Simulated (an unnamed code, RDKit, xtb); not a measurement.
# C6H6F2S: ranking a sample of isomers, part 2 of 2

Which of a sample of isomers of C6H6F2S is the most stable in the gas at 298.15 K, and what are its properties? The sample is small against all isomers, and the most stable one of this formula need not be in it.

xtb, the unnamed code and PySCF; isolated molecules. Earlier steps stand in the parts before.

## (10) c644a at MP2/def2-TZVPP

File input.yaml:

```yaml
crystal:
  periodic: [false, false, false]
  atoms:
    - {symbol: C, position_ang: [1.725502, -0.311535, 1.958430]}
    - {symbol: C, position_ang: [1.226842, -1.202716, 0.813502]}
    - {symbol: C, position_ang: [0.117823, -0.597388, 0.008732]}
    - {symbol: C, position_ang: [-2.015409, 0.394233, -0.820324]}
    - {symbol: C, position_ang: [-1.054785, 0.425908, -1.786433]}
    - {symbol: C, position_ang: [0.156271, -0.144032, -1.281493]}
    - {symbol: F, position_ang: [-3.263102, 0.830883, -0.921557]}
    - {symbol: F, position_ang: [1.254956, -0.226289, -2.041676]}
    - {symbol: S, position_ang: [-1.481164, -0.313648, 0.679261]}
    - {symbol: H, position_ang: [0.918387, -0.097949, 2.677232]}
    - {symbol: H, position_ang: [2.092614, 0.652428, 1.573679]}
    - {symbol: H, position_ang: [2.546121, -0.800050, 2.506933]}
    - {symbol: H, position_ang: [2.051303, -1.412881, 0.114275]}
    - {symbol: H, position_ang: [0.907172, -2.179486, 1.216682]}
    - {symbol: H, position_ang: [-1.187961, 0.823858, -2.790806]}
basis:
  gaussian: {orbitals: def2-TZVPP}
correlation: {method: mp2, frozen_orbitals: {C: 1, F: 1, H: 0, S: 5}}
```

Started as:

```sh
$ dft run input.yaml --threads 4 --pin off --max-ram 7830MiB --events-out events.jsonl --progress --plain --runs-dir runs
```

Standard output:

```text
Warning: RAYON_NUM_THREADS=4 ignored (pool sized by the plan → 4); use --threads N
Functional definition: HF
  name "HF"
  exchange = exact_x
  correlation = 0
2298 factors; integrals over basis functions are off by at most 8.9e-4 eV
mean field evaluation 1: about -22504.8693 eV, gradient 4.4e1 eV
mean field evaluation 2: about -22505.3888 eV, gradient 4.5e1 eV
mean field evaluation 4: about -22510.5456 eV, gradient 6.2e0 eV
mean field evaluation 8: about -22510.6847 eV, gradient 5.5e-1 eV
mean field evaluation 16: about -22510.6874 eV, gradient 1.7e-6 eV
mean field -22510.68743119 eV, -827.2525048042 hartree, gradient 1.7e-6 eV, S^2 0.000000; 0 other end points of the search recorded, 0 dependent functions left out; unrestricted orbitals would lower it
13 core orbitals not correlated: weight in the atoms' cores, before any rotation towards them, 1.000 or more for the frozen orbitals, at most 0.000 for the correlated occupied ones
reference -22510.68743119 eV, -827.2525048042 hartree; 25, 25 occupied and 336, 336 virtual orbitals, 2298 factors
second order -44.56134152 eV of doubles, -0.00000000 eV of singles
Total energy: -22555.24877271 eV, -828.8901039004 hartree
```

Wall time 14 s (4 threads of Arm Neoverse V2, shared host); peak memory 1.5 GiB.

## (11) c853a at CCSD(T)/def2-SVP

File input.yaml:

```yaml
basis:
  gaussian:
    orbitals: def2-SVP
crystal:
  periodic: [false, false, false]
  atoms:
    - {symbol: C, position_ang: [-1.541786, 0.314837, -1.558853]}
    - {symbol: C, position_ang: [-0.190723, 0.056221, -0.870476]}
    - {symbol: C, position_ang: [-0.272327, 1.044882, 0.307902]}
    - {symbol: C, position_ang: [-0.829833, 2.260193, -0.441762]}
    - {symbol: C, position_ang: [-0.968885, 1.730074, -1.845866]}
    - {symbol: C, position_ang: [0.399087, 0.963129, -1.990945]}
    - {symbol: F, position_ang: [-2.670208, 0.226856, -0.819295]}
    - {symbol: F, position_ang: [-1.746712, -0.424243, -2.675417]}
    - {symbol: S, position_ang: [-1.161167, 3.738834, 0.124160]}
    - {symbol: H, position_ang: [0.164103, -0.965013, -0.685518]}
    - {symbol: H, position_ang: [0.710041, 1.262634, 0.754276]}
    - {symbol: H, position_ang: [-0.954416, 0.732337, 1.112280]}
    - {symbol: H, position_ang: [-1.385003, 2.391136, -2.612231]}
    - {symbol: H, position_ang: [1.306466, 1.532405, -1.747640]}
    - {symbol: H, position_ang: [0.494496, 0.463614, -2.962068]}
correlation:
  method: ccsd_t
  frozen_orbitals: {C: 1, F: 1, H: 0, S: 5}
```

Started as:

```sh
$ dft run input.yaml --threads 4 --pin off --max-ram 7830MiB --events-out events.jsonl --progress --plain --runs-dir runs
```

Standard output, cut to the lines that bear on the results:

```text
Warning: RAYON_NUM_THREADS=4 ignored (pool sized by the plan → 4); use --threads N
[... 2 set-up lines as earlier in the session ...]
[...]
1601 factors; integrals over basis functions are off by at most 1.3e-3 eV
[...]
mean field -22492.77120957 eV, -826.5940958038 hartree, gradient 7.6e-6 eV, S^2 0.000000; 0 other end points of the search recorded, 0 dependent functions left out; unrestricted orbitals would lower it
13 core orbitals not correlated: weight in the atoms' cores, before any rotation towards them, 1.000 or more for the frozen orbitals, at most 0.000 for the correlated occupied ones
reference -22492.77120957 eV, -826.5940958038 hartree; 25, 25 occupied and 122, 122 virtual orbitals, 1601 factors
second order -35.34583167 eV of doubles, -0.00000000 eV of singles
cycle   1  -35.74503264 eV  change   -4.0e-1 eV  update   1.4e-1
[...]
cycle  10  -36.87678812 eV  change   -6.0e-5 eV  update   2.7e-5
perturbative correction -1.26310800 eV, -0.0464183627 hartree
Total energy: -22530.91110568 eV, -827.9957111337 hartree
```

Wall time 69 s (4 threads of Arm Neoverse V2, shared host); peak memory 1.8 GiB.

For c644a, c853a, c462b the log finds that unrestricted Hartree-Fock orbitals lie lower, a sign to watch the closed-shell reference there.

## (12) Free energies and the winner

Energies in kcal/mol from c644a; G adds the thermal terms to the CCSD(T)/def2-SVP + MP2/def2-TZVPP - MP2/def2-SVP energy. The columns left of the relaxed level are at the tight-binding geometries.

```csv
label,SMILES,spin,GFN2-xTB,HF/STO-3G,r2SCAN-D4/def2-SVP,B3LYP-D3(BJ)/def2-SVP,HF/def2-SVP,MP2/def2-SVP,CCSD(T)/def2-SVP + MP2/def2-TZVPP - MP2/def2-SVP,G,share at equilibrium,T1
c644a,CCc1sc(F)cc1F,singlet,0.0,0.0,0.0,0.0,0.0,0.0,0.0,0.0,100.0 %,0.012
c853a,FC1(F)[C@@H]2CC(=S)[C@H]1C2,singlet,8.6,17.1,11.7,14.8,8.2,7.8,10.2,12.7,< 0.1 %,0.014
c462b,FC1(F)[C@@H]2C=CSC[C@@H]21,singlet,16.8,19.9,16.2,17.1,13.3,17.6,17.9,18.9,< 0.1 %,0.012
```

Lowest found: c644a, `CCc1sc(F)cc1F`, a singlet. Bond lengths: C1–C2 1.534 Å, C2–C3 1.498 Å, C4–C5 1.363 Å, C3–C6 1.368 Å, C5–C6 1.431 Å, C4–F7 1.326 Å, C6–F8 1.339 Å, C3–S9 1.757 Å, C4–S9 1.742 Å, C1–H10 1.102 Å, C1–H11 1.101 Å, C1–H12 1.101 Å, C2–H13 1.101 Å, C2–H14 1.104 Å, C5–H15 1.089 Å. Some angles: C1–C2–C3 114.0°, C2–C3–C6 128.3°, C2–C3–S9 122.3°, C6–C3–S9 109.4°, C4–C5–C6 109.7°, C5–C4–F7 127.0°, C5–C4–S9 113.8°, F7–C4–S9 119.2°, C3–C6–C5 116.2°, C3–C6–F8 122.6°.

```xyz
15

C     1.7255   -0.3115    1.9584
C     1.2268   -1.2027    0.8135
C     0.1178   -0.5974    0.0087
C    -2.0154    0.3942   -0.8203
C    -1.0548    0.4259   -1.7864
C     0.1563   -0.1440   -1.2815
F    -3.2631    0.8309   -0.9216
F     1.2550   -0.2263   -2.0417
S    -1.4812   -0.3136    0.6793
H     0.9184   -0.0979    2.6772
H     2.0926    0.6524    1.5737
H     2.5461   -0.8001    2.5069
H     2.0513   -1.4129    0.1143
H     0.9072   -2.1795    1.2167
H    -1.1880    0.8239   -2.7908
```

## (13) Outcome

What follows sums up all 2 parts.

```
                                 quantity                                                                    value
                   lowest structure found                                                   CCc1sc(F)cc1F, singlet
                            next finalist          FC1(F)[C@@H]2CC(=S)[C@H]1C2, singlet, 12.7 kcal/mol higher in G
share at equilibrium, among the finalists                                                                  100.0 %
                                   funnel  34 starts, 33 minima at GFN2-xTB, 7 screening runs, 3 relaxed, 3 ranked
```

`CCc1sc(F)cc1F` comes out lowest. The margin of 12.7 kcal/mol over the next finalist is beyond the usual error of the last level; it says nothing of structures that weren't ranked. GFN2-xTB, HF/STO-3G, r2SCAN-D4/def2-SVP, B3LYP-D3(BJ)/def2-SVP, HF/def2-SVP and MP2/def2-SVP already put its bonding pattern lowest among the structures in one piece. The search is not exhaustive (a finite list of starts, one conformer a finalist), so a lower isomer can't be ruled out. Only 14 drawn patterns were tried, so whole families of isomers are missing, and the result ranks this sample alone.
